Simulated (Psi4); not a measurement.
# GaNH3 (SMILES [NH2][GaH]) at UM06-2X/def2-SVPD (ZORA, density fitting)

What is the electrostatic solvation energy at fixed shape (IEF-PCM, n-heptane) of GaNH3 at UM06-2X/def2-SVPD (ZORA, density fitting)? 

Program for the calculation: Psi4 1.11.

2 further runs of the same task are left out: 1 that didn't finish, 1 set aside as unsound or not needed.

## Step 1: The structure to begin with

The species is GaNH3 (5 atoms), meant as a doublet with charge 0. SMILES: `[NH2][GaH]`. The shape is that of a PBE0-D4/def2-TZVP optimisation. This is one conformer, not always the lowest.

Bond lengths: N1–Ga2 1.825 Å, N1–H3 1.008 Å, N1–H4 1.006 Å, Ga2–H5 1.594 Å. Angles: N1–Ga2–H5 116.9°, Ga2–N1–H3 123.8°, Ga2–N1–H4 124.3°, H3–N1–H4 111.9°.

## Step 2: A single-point energy at UM06-2X/def2-SVPD (ZORA, density fitting)

input.json reads:

```json
{
 "schema_name": "qcschema_input",
 "schema_version": 1,
 "molecule": {
  "schema_name": "qcschema_molecule",
  "schema_version": 2,
  "symbols": ["N", "Ga", "H", "H", "H"],
  "geometry": [-0.40043297, -1.29257267, 0.12226528, 1.54107165, 1.47946658, 0.78801579, -1.78919269, -1.32526493, -1.1812678, -0.21769645, -2.96554721, 1.0053343, 0.96035882, 3.96445644, -0.81277121],
  "molecular_charge": 0,
  "molecular_multiplicity": 2,
  "fix_symmetry": "c1"
 },
 "driver": "energy",
 "model": {
  "method": "m06-2x",
  "basis": "def2-SVPD"
 },
 "keywords": {
  "reference": "uks",
  "relativistic": "zora"
 }
}
```

Run with:

```console
$ psi4 --qcschema input.json -n 1 --memory 1600MB
```

stdout:

```text
[...]
  Running in c1 symmetry.
[...]
  Nuclear repulsion =   95.419926978700360
[...]
  Multiplicity = 2
[...]
  Nalpha       = 21
  Nbeta        = 20
[...]
    Number of basis functions: 82
[...]
   @DF-UKS iter   1: -2006.63281499341679   -2.35976e+00   3.00289e-02 DIIS/ADIIS
[...]
   @DF-UKS iter  10: -2008.29591620063752   -3.48373e-08   6.63882e-07 DIIS
[...]
   @S^2 Observed:                7.529959646E-01
[...]
    Orbital Energies [Eh]
    ---------------------
    Alpha Occupied:
       1A   -384.461616     2A    -47.907065     3A    -41.929563
       4A    -41.928413     5A    -41.926457     6A    -14.755594
       7A     -5.924275     8A     -4.088009     9A     -4.084083
      10A     -4.079948    11A     -0.986257    12A     -0.975064
      13A     -0.974484    14A     -0.971903    15A     -0.969231
      16A     -0.902536    17A     -0.546729    18A     -0.521019
      19A     -0.398745    20A     -0.322706    21A     -0.241932
    Alpha Virtual:
      22A     -0.005888    23A      0.026529    24A      0.066787
      25A      0.090490    26A      0.102124    27A      0.106844
[...]
  @DF-UKS Final Energy: -2008.29591620063752
   => Energetics <=
    Nuclear Repulsion Energy =             95.4199269787003601
    One-Electron Energy =               -2978.8565265874726720
    Two-Electron Energy =                 914.4404661121329809
    DFT Exchange-Correlation Energy =     -39.2997827039982752
    Empirical Dispersion Energy =           0.0000000000000000
    VV10 Nonlocal Energy =                  0.0000000000000000
    Total Energy =                      -2008.2959162006375209
[...]
 Multipole Moments:
 ------------------------------------------------------------------------------------
     Multipole            Electronic (a.u.)      Nuclear  (a.u.)        Total (a.u.)
 ------------------------------------------------------------------------------------
 L = 1.  Multiply by 2.5417464519 to convert [e a0] to [Debye]
 Dipole X            :          3.4478482           -3.5661113           -0.1182631
 Dipole Y            :          3.0641462           -3.3622894           -0.2981432
 Dipole Z            :          1.9682017           -1.9542468            0.0139549
 Magnitude           :                                                    0.3210456
[...]
```

The result, in JSON:

```text
{
 "driver": "energy",
 "model": {
  "method": "m06-2x",
  "basis": "def2-SVPD"
 },
 "success": true,
 "return_result": -2008.2959162006375,
 "properties": {
  "calcinfo_nbasis": 82,
  "calcinfo_nmo": 82,
  "calcinfo_nalpha": 21,
  "calcinfo_nbeta": 20,
  "calcinfo_natom": 5,
  "nuclear_repulsion_energy": 95.41992697870036,
  "return_energy": -2008.2959162006375,
  "scf_one_electron_energy": -2978.8565265874727,
  "scf_two_electron_energy": 914.440466112133,
  "scf_xc_energy": -39.299782703998275,
  "scf_dipole_moment": [-0.11826306459398994, -0.2981432283806482, 0.013954902733269492],
  "scf_total_energy": -2008.2959162006375,
  "scf_iterations": 10
 }
}
```

Wall time 17 s (1 thread of Intel Xeon Platinum 8488C (Sapphire Rapids), shared host); peak memory 0.97 GiB.

## Step 3: A single-point energy at UM06-2X/def2-SVPD (ZORA, density fitting, IEF-PCM n-heptane)

run.py reads:

```python
import psi4

psi4.set_memory('1600 MB')
psi4.set_num_threads(1)
psi4.set_output_file('output.dat', False)

m = psi4.geometry("""
0 2
N
Ga 1 1.825229
H 1 1.008068 2 123.79517
H 1 1.005722 3 111.8966 2 -179.99973
H 2 1.594126 1 116.86458 4 -179.93664
units angstrom
symmetry c1
""")

options = {'reference': 'uks', 'relativistic': 'zora', 'pcm': True}
psi4.set_options(options)
psi4.pcm_helper("""
  Units = Angstrom
  Medium {
    SolverType = IEFPCM
    Solvent = C7H16
  }
  Cavity {
    Type = GePol
    RadiiSet = UFF
    Scaling = False
    Area = 0.4
    Mode = Implicit
  }
""")

e_tot = psi4.energy("m06-2x/def2-SVPD")
print(f'total energy {e_tot:.8f} hartree = {e_tot * 27.211386:.5f} eV')
```

Run with:

```console
$ python run.py
```

output.dat:

```text
[...]
  Running in c1 symmetry.
[...]
  Nuclear repulsion =   95.419932275568016
[...]
  Multiplicity = 2
[...]
  Nalpha       = 21
  Nbeta        = 20
[...]
    Number of basis functions: 82
[...]
   @DF-UKS iter   1: -2006.63904147521430   -2.36576e+00   3.00038e-02 ADIIS/DIIS
[...]
   @DF-UKS iter  10: -2008.29749972616719   -3.04019e-08   5.43187e-07 DIIS
[...]
   @S^2 Observed:                7.529242444E-01
[...]
    Orbital Energies [Eh]
    ---------------------
    Alpha Occupied:
       1A   -384.459284     2A    -47.904685     3A    -41.927182
       4A    -41.926032     5A    -41.924083     6A    -14.753011
       7A     -5.921906     8A     -4.085605     9A     -4.081715
      10A     -4.077600    11A     -0.983873    12A     -0.972695
      13A     -0.972083    14A     -0.969530    15A     -0.966890
      16A     -0.899981    17A     -0.543633    18A     -0.518425
      19A     -0.396781    20A     -0.321249    21A     -0.239372
    Alpha Virtual:
      22A     -0.001922    23A      0.029041    24A      0.069447
      25A      0.092907    26A      0.105740    27A      0.110368
[...]
  @DF-UKS Final Energy: -2008.29749972616719
   => Energetics <=
    Nuclear Repulsion Energy =             95.4199322755680157
    One-Electron Energy =               -2978.8336081812026350
    Two-Electron Energy =                 914.4178145357160474
    DFT Exchange-Correlation Energy =     -39.3000144534999762
    Empirical Dispersion Energy =           0.0000000000000000
    VV10 Nonlocal Energy =                  0.0000000000000000
    PCM Polarization Energy =              -0.0016239027485617
    Total Energy =                      -2008.2974997261671888
[...]
 Multipole Moments:
 ------------------------------------------------------------------------------------
     Multipole            Electronic (a.u.)      Nuclear  (a.u.)        Total (a.u.)
 ------------------------------------------------------------------------------------
 L = 1.  Multiply by 2.5417464519 to convert [e a0] to [Debye]
 Dipole X            :          0.0018202           -0.0015462            0.0002740
 Dipole Y            :         -1.5344657            1.4022863           -0.1321795
 Dipole Z            :          4.7681041           -5.0867285           -0.3186244
 Magnitude           :                                                    0.3449536
[...]
```

The script printed:

```text
total energy -2008.29749973 hartree = -54648.55847 eV
```

Wall time 18 s (1 thread of Intel Xeon Platinum 8488C (Sapphire Rapids), shared host); peak memory 0.97 GiB.

## Step 4: Outcome

Level: UM06-2X/def2-SVPD (ZORA, density fitting).

| quantity | value |
| --- | --- |
| gas phase: total energy | -2008.29592 Eh |
| gas phase: dipole moment | 0.82 D |
| gas phase: HOMO energy (highest over α and β) | -6.58 eV |
| gas phase: LUMO energy (lowest over α and β) | -2.73 eV |
| gas phase: ⟨S²⟩ | 0.753 |
| IEF-PCM, n-heptane: total energy | -2008.29750 Eh |
| IEF-PCM, n-heptane: dipole moment | 0.88 D |
| IEF-PCM, n-heptane: HOMO energy (highest over α and β) | -6.51 eV |
| IEF-PCM, n-heptane: LUMO energy (lowest over α and β) | -2.67 eV |
| IEF-PCM, n-heptane: solvent term in the energy | -4.3 kJ/mol |
| IEF-PCM, n-heptane: ⟨S²⟩ | 0.753 |
| energy change from gas to solvent at fixed shape | -0.043 eV |

The solvent model (IEF-PCM, n-heptane) lowers the energy by 0.04 eV (−4.2 kJ/mol) at the same shape. It holds the electrostatic part alone, without cavity or dispersion terms. The basis (gas phase) was contracted for non-relativistic atoms, which limits what the relativistic Hamiltonian can do in the core. The basis (IEF-PCM, n-heptane) was contracted for non-relativistic atoms, which limits what the relativistic Hamiltonian can do in the core.
